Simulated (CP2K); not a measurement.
**GFN1-xTB run of C2H6FInS (SMILES CC(F)[S][InH2])**

Aim: the energy change on altering one bond length of C2H6FInS at GFN1-xTB, from 2 runs. 

The results are computed with CP2K 2026.2.

1 further run of the same task is left out (set aside as unsound or not needed).

### 1 The molecule

C2H6FInS has 11 atoms, charge 0, and is taken as a singlet. As SMILES, `CC(F)[S][InH2]`. Geometry: a GFN2-xTB relaxation, a rough one for these elements and not checked as a minimum. This is one conformer, not always the lowest.

Bond lengths: C1–C2 1.509 Å, C2–F3 1.412 Å, C2–S4 1.821 Å, S4–In5 2.447 Å, C1–H6 1.090 Å, C1–H7 1.087 Å, C1–H8 1.094 Å, C2–H9 1.095 Å, In5–H10 1.716 Å, In5–H11 1.717 Å. Some angles: C1–C2–F3 108.2°, C1–C2–S4 112.8°, F3–C2–S4 108.6°, C2–S4–In5 87.9°, C1–C2–H9 112.9°, F3–C2–H9 105.8°, S4–C2–H9 108.3°, C2–C1–H6 110.1°, C2–C1–H7 109.2°, C2–C1–H8 109.3°.

### 2 Energy and forces at GFN1-xTB

Input file molecule.pdb:

```
HETATM    1 C    MOL A   1      -0.950  -0.934   0.727  1.00  0.00           C
HETATM    2 C    MOL A   1       0.057   0.148   1.032  1.00  0.00           C
HETATM    3 F    MOL A   1      -0.366   1.337   0.398  1.00  0.00           F
HETATM    4 S    MOL A   1       1.731  -0.260   0.443  1.00  0.00           S
HETATM    5 In   MOL A   1       1.127   0.751  -1.702  1.00  0.00          IN
HETATM    6 H    MOL A   1      -1.933  -0.647   1.099  1.00  0.00           H
HETATM    7 H    MOL A   1      -0.635  -1.859   1.203  1.00  0.00           H
HETATM    8 H    MOL A   1      -1.000  -1.086  -0.355  1.00  0.00           H
HETATM    9 H    MOL A   1       0.117   0.385   2.099  1.00  0.00           H
HETATM   10 H    MOL A   1       2.058   2.036  -2.355  1.00  0.00           H
HETATM   11 H    MOL A   1      -0.206   0.129  -2.588  1.00  0.00           H
END
```

Input file gas.inp:

```
&force_eval
  method QUICKSTEP
  &dft
    charge 0
    multiplicity 1
    ! Quickstep
    &qs
      method XTB
      eps_default 1.0E-10
      &xtb
        gfn_type TBLITE
        &tblite
          method GFN1
        &end tblite
        check_atomic_charges F
      &end xtb
    &end qs
    &poisson
      periodic NONE
      poisson_solver ANALYTIC
    &end poisson
    &scf
      scf_guess ATOMIC
      eps_scf 1.0E-06
      max_scf 150
      added_mos 8
      &diagonalization
        algorithm STANDARD
      &end diagonalization
      &mixing
        method DIRECT_P_MIXING
        alpha 0.4
      &end mixing
    &end scf
    &print
      &moments
        periodic F
        reference COM
        max_moment 1
      &end moments
      &mo ON
        energies T
        occupation_numbers T
        ndigits 6
        &each
          qs_scf 0
        &end each
        add_last NUMERIC
      &end mo
      &hirshfeld OFF
      &end hirshfeld
    &end print
  &end dft
  &subsys
    &cell
      abc [angstrom] 20 19.9 20.7
      periodic NONE
    &end cell
    &topology
      coord_file_name molecule.pdb
      coord_file_format PDB
      conn_file_format OFF
      &center_coordinates
      &end center_coordinates
    &end topology
  &end subsys
  ! extra output
  &print
    &forces ON
    &end forces
  &end print
&end force_eval

&global
  project_name gas
  run_type ENERGY_FORCE
  print_level MEDIUM
&end global
```

Started as:

```bash
$ OMP_NUM_THREADS=1 cp2k.psmp -i gas.inp -o gas.out
```

The program printed:

```text
CP2K| version string:                                       CP2K version 2026.2
[...]
 GLOBAL| Method name                                                        CP2K
[...]
 GLOBAL| Run type                                                   ENERGY_FORCE
[...]
                             - Atoms:                                         11
[...]
                             - Spherical basis functions:                     42
[...]
 Number of electrons:                                                         30
[...]
  *** SCF run converged in    12 steps ***
[...]
  Fermi energy:                                                -0.21407490155626
[...]
 TB_DIPOLE| Moment [Debye]         -0.22487968      -0.82973326      -0.72703767
 TB_DIPOLE| Derivative [a.u.]       0.00000000       0.00000000       0.00000000
[...]
 ENERGY| Total FORCE_EVAL ( QS ) energy [hartree]            -17.854508832980805
 FORCES| Atomic forces [hartree/bohr]
 FORCES|   Atom     x               y               z               |f|
 FORCES|      1 -1.14695776E-03  2.58382767E-03 -2.41780932E-03   3.71987626E-03
 FORCES|      2  1.06428237E-02  1.50454484E-03  2.08710702E-04   1.07506703E-02
 FORCES|      3  4.03868847E-03 -9.52290745E-03  2.96993633E-04   1.03481871E-02
 FORCES|      4 -9.35164769E-03  3.66322714E-03  8.19521667E-04   1.00769124E-02
 FORCES|      5 -2.66656292E-04  2.56484512E-03 -6.99847808E-03   7.45843358E-03
 FORCES|      6 -8.38012886E-04 -4.00352282E-04 -2.47280652E-05   9.29063520E-04
 FORCES|      7 -7.12995960E-05  3.64708578E-04  5.30327518E-05   3.75377746E-04
 FORCES|      8 -9.41719479E-04 -6.72226409E-04  3.89044965E-03   4.05885727E-03
 FORCES|      9 -3.24568774E-03  3.61051624E-04 -9.58568616E-04   3.40348366E-03
 FORCES|     10  6.37105428E-04  1.74678776E-04  3.08758505E-03   3.15746693E-03
 FORCES|     11  5.43363862E-04 -6.21397606E-04  2.04329064E-03   2.20372773E-03
 FORCES| Sum     2.00577402E-17  1.46150453E-16 -6.50521303E-18
 FORCES| Total atomic force                                       1.47663759E-16
[...]
```

Wall time 0.47 s (1 thread of Arm Neoverse N1, shared host); peak memory 0.14 GiB.

### 3 The distorted shape, same level

Input file molecule.pdb:

```
HETATM    1 C    MOL A   1      -1.285  -0.853   0.844  1.00  0.00           C
HETATM    2 C    MOL A   1      -0.278   0.230   1.150  1.00  0.00           C
HETATM    3 F    MOL A   1      -0.701   1.419   0.516  1.00  0.00           F
HETATM    4 S    MOL A   1       1.731  -0.260   0.443  1.00  0.00           S
HETATM    5 In   MOL A   1       1.127   0.751  -1.702  1.00  0.00          IN
HETATM    6 H    MOL A   1      -2.268  -0.566   1.217  1.00  0.00           H
HETATM    7 H    MOL A   1      -0.970  -1.777   1.321  1.00  0.00           H
HETATM    8 H    MOL A   1      -1.335  -1.005  -0.237  1.00  0.00           H
HETATM    9 H    MOL A   1      -0.218   0.467   2.217  1.00  0.00           H
HETATM   10 H    MOL A   1       2.058   2.036  -2.355  1.00  0.00           H
HETATM   11 H    MOL A   1      -0.206   0.129  -2.588  1.00  0.00           H
END
```

Input file gas.inp:

```
&GLOBAL
 PROJECT_NAME gas
 RUN_TYPE ENERGY_FORCE
 PRINT_LEVEL MEDIUM
&END
&FORCE_EVAL
 METHOD QS
 &DFT
  CHARGE 0
  MULTIPLICITY 1
  &QS
   METHOD XTB
   EPS_DEFAULT 1.0E-10
   &XTB
    GFN_TYPE TBLITE
    &TBLITE
     METHOD GFN1
    &END
    CHECK_ATOMIC_CHARGES F
   &END
  &END
  &POISSON
   PERIODIC NONE
   POISSON_SOLVER ANALYTIC
  &END
  ! SCF settings
  &SCF
   SCF_GUESS ATOMIC
   EPS_SCF 1.0E-06
   MAX_SCF 150
   ADDED_MOS 8
   &DIAGONALIZATION
    ALGORITHM STANDARD
   &END
   &MIXING
    METHOD DIRECT_P_MIXING
    ALPHA 0.4
   &END
  &END
  ! extra output
  &PRINT
   &MOMENTS
    PERIODIC F
    REFERENCE COM
    MAX_MOMENT 1
   &END
   &MO ON
    ENERGIES T
    OCCUPATION_NUMBERS T
    NDIGITS 6
    &EACH
     QS_SCF 0
    &END
    ADD_LAST NUMERIC
   &END
   &HIRSHFELD OFF
   &END
  &END
 &END
 &SUBSYS
  ! box in angstrom
  &CELL
   ABC [angstrom] 20.3 19.8 20.8
   PERIODIC NONE
  &END
  &TOPOLOGY
   COORD_FILE_NAME molecule.pdb
   COORD_FILE_FORMAT PDB
   CONN_FILE_FORMAT OFF
   &CENTER_COORDINATES
   &END
  &END
 &END
 &PRINT
  &FORCES ON
  &END
 &END
&END
```

Started as:

```bash
$ OMP_NUM_THREADS=1 cp2k.psmp gas.inp > gas.out
```

The program printed:

```text
CP2K| version string:                                       CP2K version 2026.2
[...]
 GLOBAL| Method name                                                        CP2K
[...]
 GLOBAL| Run type                                                   ENERGY_FORCE
[...]
                             - Atoms:                                         11
[...]
                             - Spherical basis functions:                     42
[...]
 Number of electrons:                                                         30
[...]
  *** SCF run converged in    13 steps ***
[...]
  Fermi energy:                                                -0.29703288934341
[...]
 TB_DIPOLE| Moment [Debye]         -0.31906216      -0.98982513      -0.61503287
 TB_DIPOLE| Derivative [a.u.]       0.00000000       0.00000000       0.00000000
[...]
 ENERGY| Total FORCE_EVAL ( QS ) energy [hartree]            -17.818674313867067
 FORCES| Atomic forces [hartree/bohr]
 FORCES|   Atom     x               y               z               |f|
 FORCES|      1  1.09824615E-02  3.36689241E-03 -4.81309124E-03   1.24545683E-02
 FORCES|      2  3.90626014E-02  2.73067973E-03 -2.44940100E-02   4.61876604E-02
 FORCES|      3  1.47506612E-02 -2.33857447E-02  6.32235526E-03   2.83627791E-02
 FORCES|      4 -6.80278487E-02  1.78066986E-02  2.17516864E-02   7.36070823E-02
 FORCES|      5 -1.49897444E-03  1.61179965E-03 -2.78409031E-03   3.54908176E-03
 FORCES|      6  5.42785833E-04  1.15001902E-03  2.26610238E-04   1.29170910E-03
 FORCES|      7 -2.23394903E-04 -6.73529885E-04  1.32175191E-04   7.21815814E-04
 FORCES|      8 -1.56908190E-03 -7.31377621E-04  2.93965767E-03   3.41152729E-03
 FORCES|      9  5.04223496E-03 -9.94162260E-04 -3.93617150E-03   6.47347959E-03
 FORCES|     10  9.06101088E-04 -1.71369985E-04  2.43211182E-03   2.60106801E-03
 FORCES|     11  3.24539190E-05 -7.09904877E-04  2.22276650E-03   2.33360431E-03
 FORCES| Sum     7.58399420E-17 -1.13407547E-16  1.17961196E-16
 FORCES| Total atomic force                                       1.80354685E-16
[...]
```

Run time: 0.46 s. Hardware: 1 thread of Arm Neoverse N1, shared host; peak memory 0.14 GiB.

### 4 What came out

Level: GFN1-xTB.

| quantity | value |
| --- | --- |
| first shape: total energy | -17.85451 Eh |
| first shape: dipole moment (from atomic charges alone) | 1.13 D |
| first shape: HOMO energy | -10.37 eV |
| first shape: LUMO energy | -4.93 eV |
| first shape: HOMO–LUMO gap | 5.44 eV |
| first shape: largest force on an atom | 0.553 eV/Å |
| distorted shape: total energy | -17.81867 Eh |
| distorted shape: dipole moment (from atomic charges alone) | 1.21 D |
| distorted shape: HOMO energy | -10.47 eV |
| distorted shape: LUMO energy | -7.19 eV |
| distorted shape: HOMO–LUMO gap | 3.28 eV |
| distorted shape: largest force on an atom | 3.785 eV/Å |
| energy change with the C2–S4 bond stretched from 1.821 to 2.185 Å | 0.975 eV |

**Reading.** With the C2–S4 bond stretched from 1.821 to 2.185 Å the energy rises by 0.98 eV (22.5 kcal/mol). The first shape isn't relaxed at this level, so the change isn't measured from a minimum. The largest force (first shape) is 0.55 eV/Å: the shape isn't a stationary point for this species at this level. The dipole (first shape) comes from point charges on the atoms alone, without atomic dipoles, so it is partial. The dipole (distorted shape) comes from point charges on the atoms alone, without atomic dipoles, so it is partial.
